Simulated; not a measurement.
C₂H₅FGeO, SMILES FC[CH]1[O][GeH2]1: vertical energies of changing the electron count, run with the Python package of the program (0.2.0).

`ip_c2h5fgeo.py`:
```python
# -*- coding: utf-8 -*-
import dft as az


def total_energy(molecule, charge=0, unpaired=0):
    calc = molecule.calculation().basis(gaussian="def2-SVPD").functional("r2scan")
    if charge:
        calc = calc.charge(charge)
    if unpaired:
        calc = calc.spin("collinear", total=unpaired)
    report = calc.run(threads=1).report
    if report["published_state_doubts"]:
        print("  doubts:", report["published_state_doubts"])
    return report["free_energy_ev"]

GEOMETRY = """
F    -0.29720    1.75010    1.25130
C     0.12780    0.49520    1.24260
C    -0.62870   -0.30990    0.16490
O     0.17520   -1.40160   -0.19610
Ge    0.16780   -0.20670   -1.60310
H     1.22850    0.52970    1.06450
H    -0.03290    0.04840    2.24290
H    -1.64860   -0.47770    0.25740
H    -0.64020   -0.77300   -2.72550
H     1.63160    0.29430   -1.69610
"""

c2h5fgeo = az.Crystal.molecule()
for line in GEOMETRY.strip().splitlines():
    symbol, *xyz = line.split()
    c2h5fgeo = c2h5fgeo.atom(symbol, [float(v) for v in xyz])

parent = total_energy(c2h5fgeo, 0, 0)
cation = total_energy(c2h5fgeo, 1, 1)
print(f"E(N)   = {parent:.5f} eV")
print(f"E(N-1) = {cation:.5f} eV  (1 unpaired)")
print(f"vertical ionisation energy {cation - parent:.3f} eV")
anion = total_energy(c2h5fgeo, -1, 1)
print(f"E(N+1) = {anion:.5f} eV  (1 unpaired)")
print(f"vertical electron affinity {parent - anion:.3f} eV" + ("" if anion < parent else " (unbound in this basis)"))
print(f"fundamental gap IP - EA = {cation + anion - 2 * parent:.3f} eV")
```

What does it cost to change the electron count at this fixed geometry?

At this unrelaxed geometry removing an electron costs 9.18 eV and an added one is unbound in this basis (by 0.64 eV).

The output:

```console
$ python ip_c2h5fgeo.py
E(N)   = -63420.32891 eV
E(N-1) = -63411.14646 eV  (1 unpaired)
vertical ionisation energy 9.182 eV
E(N+1) = -63419.69330 eV  (1 unpaired)
vertical electron affinity -0.636 eV (unbound in this basis)
fundamental gap IP - EA = 9.818 eV
```

Caveats:
- Total energies depend on the basis set; only differences at equal settings carry meaning.
- The geometry is a force-field or estimated start, not a minimum of this method, and the basis set is short of its limit. All parts are taken at fixed geometry, without zero-point energy. At an unrelaxed start these energies can be a whole eV from those at the minimum, and a small affinity can change sign.
- A negative electron affinity means that the anion is unbound here; its size hangs on the basis and tends to about zero as the basis grows, and so does its part in any gap built on it.
- Hardware and time: 86 s on 1 thread of Arm Neoverse V2, on a shared host, peak memory 0.44 GiB.
